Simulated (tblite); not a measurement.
# GFN2-xTB run of C2H7NOSi (SMILES N[Si]1(O)CC1)

Aim: the energy difference between two shapes of C2H7NOSi at GFN2-xTB, from 2 runs. Input form: a Python script.

Program for the calculation: tblite 0.8.0.

32 further runs of the same task are left out: 32 set aside as unsound or not needed.

### 1 The system as given

The species is C2H7NOSi (12 atoms), meant as a singlet with charge 0. As SMILES, `N[Si]1(O)CC1`. Geometry: optimised at GFN2-xTB. This is one conformer, not always the lowest.

Bond lengths: N1–Si2 1.726 Å, Si2–O3 1.626 Å, Si2–C4 1.872 Å, Si2–C5 1.871 Å, C4–C5 1.563 Å, N1–H6 1.009 Å, N1–H7 1.007 Å, O3–H8 0.955 Å, C4–H9 1.082 Å, C4–H10 1.080 Å, C5–H11 1.081 Å, C5–H12 1.081 Å. Some angles: N1–Si2–O3 110.1°, N1–Si2–C4 128.0°, N1–Si2–C5 119.4°, O3–Si2–C4 116.2°, O3–Si2–C5 122.0°, C4–Si2–C5 49.4°, Si2–C4–C5 65.3°, Si2–C5–C4 65.3°, Si2–N1–H6 116.8°, Si2–N1–H7 117.1°.

### 2 Vibrational wavenumbers at GFN2-xTB

Input file input.xyz:

```xyz
12

N     -1.597189    -0.281135     1.091662
Si     0.019937    -0.219849     0.492647
O      1.028042    -0.960216     1.530839
C      0.786520     1.072063    -0.624335
C      0.316351    -0.227443    -1.354780
H     -1.745971     0.045804     2.034349
H     -2.322500     0.079027     0.493487
H      0.870044    -1.874674     1.754422
H      0.247673     1.969679    -0.896537
H      1.852881     1.245134    -0.634355
H     -0.490699    -0.089716    -2.060561
H      1.111909    -0.813875    -1.792838
```

Input file script.py:

```python
# GFN2-xTB harmonic vibrations
import json
import numpy as np
from tblite.interface import Calculator
from tblite.interface import symbols_to_numbers
from ase.data import atomic_masses

symbols = list(map(str, np.loadtxt("input.xyz", skiprows=2, usecols=0, dtype=str, ndmin=1)))
numbers = np.array(symbols_to_numbers(symbols))
positions = np.loadtxt("input.xyz", skiprows=2, usecols=(1, 2, 3), ndmin=2) / 0.52917721

calculator = Calculator("GFN2-xTB", numbers, positions, charge=0, uhf=0)
calculator.set("verbosity", 0)
calculator.set("accuracy", 0.01)
wfn = calculator.singlepoint()
h = 0.005  # bohr
n = positions.size
H, D = np.zeros((n, n)), np.zeros((n, 3))
for a in range(n):
    g, d = [], []
    for sign in (1, -1):
        x = positions.ravel().copy()
        x[a] += sign * h
        calculator.update(x.reshape(-1, 3))
        y = calculator.singlepoint()
        g.append(y.get('gradient').ravel())
        d.append(y.get('dipole'))
    H[a], D[a] = (g[0] - g[1]) / (2 * h), (d[0] - d[1]) / (2 * h)
mass = np.repeat(atomic_masses[numbers], 3)
H = (H + H.T) / 2 / np.sqrt(np.outer(mass, mass))
# project out translations and rotations
com = positions - atomic_masses[numbers] @ positions / atomic_masses[numbers].sum()
T = [np.tile(v, len(numbers)) for v in np.eye(3)] + [np.cross(com, v).ravel() for v in np.eye(3)]
U, sv, _ = np.linalg.svd((np.array(T) * np.sqrt(mass)).T)
Q = U[:, (sv > 1e-3 * sv.max()).sum():]
w, V = np.linalg.eigh(Q.T @ H @ Q)
freq = np.sign(w) * np.sqrt(np.abs(w)) * 5140.487
inten = (((Q @ V).T / np.sqrt(mass)) @ D) ** 2
inten = inten.sum(axis=1) * 974.88
print(f"E = {wfn.get('energy'):.8f} Eh, max gradient {np.abs(wfn.get('gradient')).max():.2e} Eh/bohr")
print("mode   frequency/cm^-1   IR/(km/mol)")
for i, (v, s) in enumerate(zip(freq, inten), 1):
    print(f"{i:4d} {v:14.2f} {s:14.3f}")
zpe = freq[freq > 0].sum() / 2 / 219474.63
print(f"imaginary modes: {(freq < -10).sum()}, zero-point energy {zpe:.6f} Eh = {zpe * 627.5095:.4f} kcal/mol")
out = {k: np.asarray(wfn.get(k)).tolist() for k in ("energy", "gradient", "charges", "dipole", "orbital-energies", "orbital-occupations")}
out.update(symbols=symbols, positions=(positions * 0.529177210903).tolist(), frequencies=freq.tolist(), intensities=inten.tolist(), zpe=zpe)
json.dump(out, open("results.json", "w"))
```

Started as:

```console
$ python script.py
```

The log of the run:

```text
E = -16.55538585 Eh, max gradient 2.57e-05 Eh/bohr
mode   frequency/cm^-1   IR/(km/mol)
   1         161.96         11.510
   2         173.19          5.919
   3         198.04         19.412
   4         216.69          2.845
   5         238.78         41.285
   6         270.92        127.845
   7         602.15        217.086
   8         644.78          7.648
   9         658.31         21.833
  10         701.47         42.201
  11         734.09         27.205
  12         823.86         28.829
  13         838.54        228.297
  14         862.76          2.980
  15         902.09        124.843
  16         953.64        299.026
  17        1050.98         27.326
  18        1084.29          3.931
  19        1092.30        108.584
  20        1158.72          0.039
  21        1442.92          0.155
  22        1459.40          1.392
  23        1516.53         51.444
  24        3050.24         29.354
  25        3059.57         40.944
  26        3063.50         30.605
  27        3079.81         96.096
  28        3458.30          0.679
  29        3511.46          2.832
  30        3644.55         13.399
imaginary modes: 0, zero-point energy 0.092616 Eh = 58.1176 kcal/mol
```

It took 1.5 s on 1 thread of Intel Xeon at 2.50GHz (Skylake/Cascade Lake), shared host.

### 3 The distorted shape: energy and gradient at GFN2-xTB

Input file geom.xyz:

```xyz
12

N     -1.463040    -0.357649     0.824093
Si     0.118260    -0.346749     0.186993
O      1.152060    -1.123449     1.194793
C      0.866160     0.944351    -0.847707
C      0.342060    -0.351149    -1.617407
H     -1.738500     0.210300     1.971300
H     -2.251040    -0.333849     0.198393
H      0.833560    -1.956849     1.547593
H      0.326460     1.857851    -1.080007
H      1.942460     1.087551    -0.877607
H     -0.479940    -0.178549    -2.307007
H      1.127660    -0.948549    -2.071207
```

Input file calc.py:

```python
# GFN2-xTB energy and gradient
import json
import numpy as np
from tblite.interface import Calculator
from tblite.interface import symbols_to_numbers

symbols = list(map(str, np.loadtxt("geom.xyz", skiprows=2, usecols=0, dtype=str, ndmin=1)))
numbers = np.array(symbols_to_numbers(symbols))
positions = np.loadtxt("geom.xyz", skiprows=2, usecols=(1, 2, 3), ndmin=2) / 0.5291772

calc = Calculator("GFN2-xTB", numbers, positions, charge=0, uhf=0)
calc.set("verbosity", 0)
calc.set("accuracy", 0.1)
calc.add("spin-polarization", 1.0)
result = calc.singlepoint()

print(f"Energy: {result.get('energy'):.8f} Eh")
eps = np.atleast_2d(result.get("orbital-energies")) * 27.211386
occ = np.atleast_2d(result.get("orbital-occupations"))
filled = occ.sum(axis=0) if eps.shape[0] == 1 else occ[0]
homo = np.nonzero(filled > 0.5)[0].max()
print("  MO   occupation   energy/eV")
for i in range(max(0, homo - 4), min(eps.shape[1], homo + 5)):
    print(f"{i + 1:4d} {filled[i]:10.4f} {eps[0, i]:12.4f}")
mu = result.get("dipole") * 2.541746
print(f"dipole: {np.linalg.norm(mu):.4f} D, components " + " ".join(f"{c:.4f}" for c in mu))
q = result.get("charges")
g = result.get("gradient")
print("atom     charge      dE/dx        dE/dy        dE/dz   (Eh/bohr)")
for i, s in enumerate(symbols):
    print(f"{s:<2}{i + 1:<3} {q[i]:9.4f} {g[i, 0]:12.7f} {g[i, 1]:12.7f} {g[i, 2]:12.7f}")
print(f"gradient norm {np.linalg.norm(g):.6f} Eh/bohr")
out = {k: np.asarray(result.get(k)).tolist() for k in ("energy", "gradient", "charges", "dipole", "orbital-energies", "orbital-occupations")}
out.update(symbols=symbols, positions=(positions * 0.529177210903).tolist())
json.dump(out, open("results.json", "w"))
```

Started as:

```console
$ python calc.py
```

The log of the run:

```text
Energy: -16.51365835 Eh
  MO   occupation   energy/eV
  11     1.0000     -12.3407
  12     1.0000     -11.5943
  13     1.0000     -11.0442
  14     1.0000     -10.5344
  15     1.0000      -9.1827
  16     0.0000      -5.2372
  17     0.0000      -3.4651
  18     0.0000      -2.7739
  19     0.0000      -1.5663
dipole: 2.2660 D, components -2.0396 -0.6849 0.7112
atom     charge      dE/dx        dE/dy        dE/dz   (Eh/bohr)
N 1     -0.3656    0.0220921   -0.0257028   -0.0736097
Si2      0.5214    0.0072159    0.0162964   -0.0480552
O 3     -0.4714    0.0066550    0.0022038    0.0022497
C 4     -0.1590   -0.0092998   -0.0105780    0.0209223
C 5     -0.1589   -0.0075115   -0.0083242    0.0230671
H 6      0.1207   -0.0175252    0.0360431    0.0806687
H 7      0.1612    0.0015122   -0.0065048   -0.0063710
H 8      0.2986   -0.0034692   -0.0031911    0.0004427
H 9      0.0080   -0.0031118    0.0027591    0.0006137
H 10     0.0216    0.0043288   -0.0008827    0.0019496
H 11     0.0071   -0.0039510    0.0005474   -0.0020527
H 12     0.0163    0.0030644   -0.0026663    0.0001748
gradient norm 0.137263 Eh/bohr
```

It took 0.57 s on 1 thread of Intel Xeon at 2.50GHz (Skylake/Cascade Lake), shared host.

### 4 Summary of results

Level: GFN2-xTB.

| quantity | value |
| --- | --- |
| first shape: total energy | -16.55539 Eh |
| first shape: dipole moment | 2.02 D |
| first shape: HOMO energy | -8.99 eV |
| first shape: LUMO energy | -3.87 eV |
| first shape: HOMO–LUMO gap | 5.12 eV |
| first shape: largest force on an atom | 0.001 eV/Å |
| first shape: lowest harmonic wavenumber | 162 cm⁻¹ |
| first shape: highest harmonic wavenumber | 3645 cm⁻¹ |
| first shape: zero-point energy | 243.2 kJ/mol |
| distorted shape: total energy | -16.51366 Eh |
| distorted shape: dipole moment | 2.27 D |
| distorted shape: HOMO energy | -9.18 eV |
| distorted shape: LUMO energy | -5.24 eV |
| distorted shape: HOMO–LUMO gap | 3.95 eV |
| distorted shape: largest force on an atom | 4.632 eV/Å |
| energy change with the atoms displaced | 1.135 eV |

In words: With the atoms displaced the energy rises by 1.14 eV (110 kJ/mol). All 30 modes (first shape) are real, so the shape is a minimum at this level. Mulliken charges (first shape) run from -0.47 on O3 to +0.52 on Si2. Mulliken charges (distorted shape) run from -0.47 on O3 to +0.52 on Si2.
